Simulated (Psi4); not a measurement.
**RbBr (SMILES [Br][Rb]) at OMP2/def2-TZVP (core potential, density fitting for correlation)**

Aim: the energy change on altering one bond length of RbBr at OMP2/def2-TZVP (core potential, density fitting for correlation), from 2 runs. 

Program for the calculation: Psi4 1.11.

1 further run of the same task is left out (it didn't finish).

### Step 1. The molecule

The species is RbBr (2 atoms), meant as a singlet with charge 0. SMILES: `[Br][Rb]`. The bond length is the measured one.

Bond lengths: Br1–Rb2 2.945 Å.

### Step 2. A single-point energy at OMP2/def2-TZVP (core potential, density fitting for correlation)

Contents of input.json:

```json
{
  "schema_name": "qcschema_input",
  "schema_version": 1,
  "molecule": {
    "schema_name": "qcschema_molecule",
    "schema_version": 2,
    "symbols": ["Br", "Rb"],
    "geometry": [0.0, 0.0, 0.0, 0.0, 0.0, 5.56475967],
    "molecular_charge": 0,
    "molecular_multiplicity": 1,
    "fix_symmetry": "c1"
  },
  "driver": "energy",
  "model": {
    "method": "omp2",
    "basis": "def2-TZVP"
  },
  "keywords": {
    "puream": true,
    "e_convergence": 1e-09,
    "d_convergence": 1e-08,
    "scf_type": "pk",
    "num_frozen_docc": 9
  }
}
```

Command:

```
$ psi4 --qcschema input.json -n 1 --memory 1600MB
```

stdout, shortened:

```text
[...]
    !!!  WARNING: ECP capability is in beta. Please check occupations closely.  !!!
[...]
  Running in c1 symmetry.
[...]
  Nuclear repulsion =   56.606218180128522
[...]
  Multiplicity = 1
[...]
  Nalpha       = 22
  Nbeta        = 22
[...]
    Number of basis functions: 81
[...]
   @RHF iter   1: -2596.01382358144383   -2.27742e+00   1.57718e-02 DIIS/ADIIS
[...]
   @RHF iter  10: -2596.30847301585527   -3.63798e-12   5.24755e-09 DIIS
[...]
    Orbital Energies [Eh]
    ---------------------
    Doubly Occupied:
       1A   -489.881525     2A    -65.024656     3A    -58.379043
       4A    -58.379043     5A    -58.378980     6A     -9.698010
       7A     -7.306026     8A     -7.305904     9A     -7.305904
      10A     -3.046687    11A     -3.046687    12A     -3.046681
      13A     -3.046651    14A     -3.046651    15A     -1.584169
      16A     -0.872478    17A     -0.819388    18A     -0.819388
      19A     -0.802318    20A     -0.317148    21A     -0.308953
      22A     -0.308953
[...]
  @RHF Final Energy: -2596.30847301585527
   => Energetics <=
    Nuclear Repulsion Energy =             56.6062181801285220
    One-Electron Energy =               -3740.3788950507914706
    Two-Electron Energy =                1087.4642038548079199
    Total Energy =                      -2596.3084730158552702
[...]
 Multipole Moments:
 ------------------------------------------------------------------------------------
     Multipole            Electronic (a.u.)      Nuclear  (a.u.)        Total (a.u.)
 ------------------------------------------------------------------------------------
 L = 1.  Multiply by 2.5417464519 to convert [e a0] to [Debye]
 Dipole X            :         -0.0000000            0.0000000           -0.0000000
 Dipole Y            :          0.0000000            0.0000000            0.0000000
 Dipole Z            :         81.3484657          -76.8205798            4.5278859
 Magnitude           :                                                    4.5278859
[...]
	Warning: cc_lambda option is changed to TRUE
	For this residual convergence, default PCG convergence is:     1.00e-07
[...]
	DF-MP2 Total Energy (a.u.)         : -2596.65710012400041
[...]
	DF-MP2 Total Energy (a.u.)         : -2596.66094553026369
[...]
	DF-OMP2 Total Energy (a.u.)        : -2596.66094553026505
[...]
```

The result, in JSON:

```text
{
 "driver": "energy",
 "model": {
  "method": "omp2",
  "basis": "def2-TZVP"
 },
 "success": true,
 "return_result": -2596.660945530265,
 "properties": {
  "calcinfo_nbasis": 81,
  "calcinfo_nmo": 81,
  "calcinfo_nalpha": 22,
  "calcinfo_nbeta": 22,
  "calcinfo_natom": 2,
  "nuclear_repulsion_energy": 56.60621818012852,
  "return_energy": -2596.660945530265,
  "scf_one_electron_energy": -3740.3788950507915,
  "scf_two_electron_energy": 1087.464203854808,
  "scf_dipole_moment": [-5.026202651808402e-12, 1.0509299251472141e-12, 4.527885903797127],
  "scf_total_energy": -2596.3084730158553,
  "scf_iterations": 10,
  "mp2_singles_energy": 0.0,
  "mp2_doubles_energy": -0.3486271081450183,
  "mp2_correlation_energy": -0.34862710814513775,
  "mp2_total_energy": -2596.6571001240004
 }
}
```

It took 14 s on 1 thread of AMD EPYC 9R45 (Zen 5), shared host; peak memory 0.31 GiB.

### Step 3. The distorted shape at the same level

Contents of calc.dat:

```
memory 1600 MB

molecule {
  0 1
  Br
  Rb 1 R2

  R2 = 3.3865
  symmetry c1
  no_reorient
  no_com
}

set {
  basis           def2-TZVP
  reference       rhf
  puream          true
  e_convergence   1e-09
  d_convergence   1e-08
  scf_type        pk
  num_frozen_docc 9
}

energy('omp2')
print_variables()
```

Command:

```
$ psi4 calc.dat calc.out -n 1
```

calc.out, shortened:

```text
[...]
    !!!  WARNING: ECP capability is in beta. Please check occupations closely.  !!!
[...]
  Running in c1 symmetry.
[...]
  Nuclear repulsion =   49.222153066897981
[...]
  Multiplicity = 1
[...]
  Nalpha       = 22
  Nbeta        = 22
[...]
    Number of basis functions: 81
[...]
   @RHF iter   1: -2596.00376081126751   -2.35433e+00   1.58270e-02 ADIIS/DIIS
[...]
   @RHF iter  10: -2596.30543328924614   -1.86446e-11   7.20188e-09 DIIS
[...]
    Orbital Energies [Eh]
    ---------------------
    Doubly Occupied:
       1A   -489.869471     2A    -65.012142     3A    -58.366591
       4A    -58.366517     5A    -58.366517     6A     -9.685073
       7A     -7.293267     8A     -7.292782     9A     -7.292782
      10A     -3.034148    11A     -3.033935    12A     -3.033935
      13A     -3.033337    14A     -3.033337    15A     -1.606820
      16A     -0.849920    17A     -0.841443    18A     -0.841443
      19A     -0.826473    20A     -0.301022    21A     -0.291852
      22A     -0.291852
[...]
  @RHF Final Energy: -2596.30543328924614
   => Energetics <=
    Nuclear Repulsion Energy =             49.2221530668979810
    One-Electron Energy =               -3725.9258529054363862
    Two-Electron Energy =                1080.3982665492922024
    Total Energy =                      -2596.3054332892461389
[...]
 Multipole Moments:
 ------------------------------------------------------------------------------------
     Multipole            Electronic (a.u.)      Nuclear  (a.u.)        Total (a.u.)
 ------------------------------------------------------------------------------------
 L = 1.  Multiply by 2.5417464519 to convert [e a0] to [Debye]
 Dipole X            :         -0.0000000            0.0000000           -0.0000000
 Dipole Y            :         -0.0000000            0.0000000           -0.0000000
 Dipole Z            :         93.7555483          -88.3448250            5.4107233
 Magnitude           :                                                    5.4107233
[...]
	Warning: cc_lambda option is changed to TRUE
	For this residual convergence, default PCG convergence is:     1.00e-07
[...]
	DF-MP2 Total Energy (a.u.)         : -2596.65086070215602
[...]
	DF-MP2 Total Energy (a.u.)         : -2596.65469548104420
[...]
	DF-OMP2 Total Energy (a.u.)        : -2596.65469548108058
[...]
```

Wall time 14 s (1 thread of AMD EPYC 9R45 (Zen 5), shared host); peak memory 0.3 GiB.

### Step 4. Results

Level: OMP2/def2-TZVP (core potential, density fitting for correlation), 9 core orbitals frozen.

| quantity | value |
| --- | --- |
| first shape: total energy | -2596.66095 Eh |
| first shape: HOMO energy (Hartree–Fock orbitals) | -8.41 eV |
| first shape: LUMO energy (Hartree–Fock orbitals) | -0.34 eV |
| first shape: HOMO–LUMO gap (Hartree–Fock orbitals) | 8.06 eV |
| first shape: correlation energy (9 core orbitals frozen) | -352.5 mEh |
| distorted shape: total energy | -2596.65470 Eh |
| distorted shape: HOMO energy (Hartree–Fock orbitals) | -7.94 eV |
| distorted shape: LUMO energy (Hartree–Fock orbitals) | -0.55 eV |
| distorted shape: HOMO–LUMO gap (Hartree–Fock orbitals) | 7.39 eV |
| distorted shape: correlation energy (9 core orbitals frozen) | -349.3 mEh |
| energy change with the Br1–Rb2 bond stretched from 2.945 to 3.386 Å | 0.170 eV |

**Reading.** With the Br1–Rb2 bond stretched from 2.945 to 3.386 Å the energy rises by 0.17 eV (3.9 kcal/mol). The first shape isn't relaxed at this level, so the change isn't measured from a minimum.
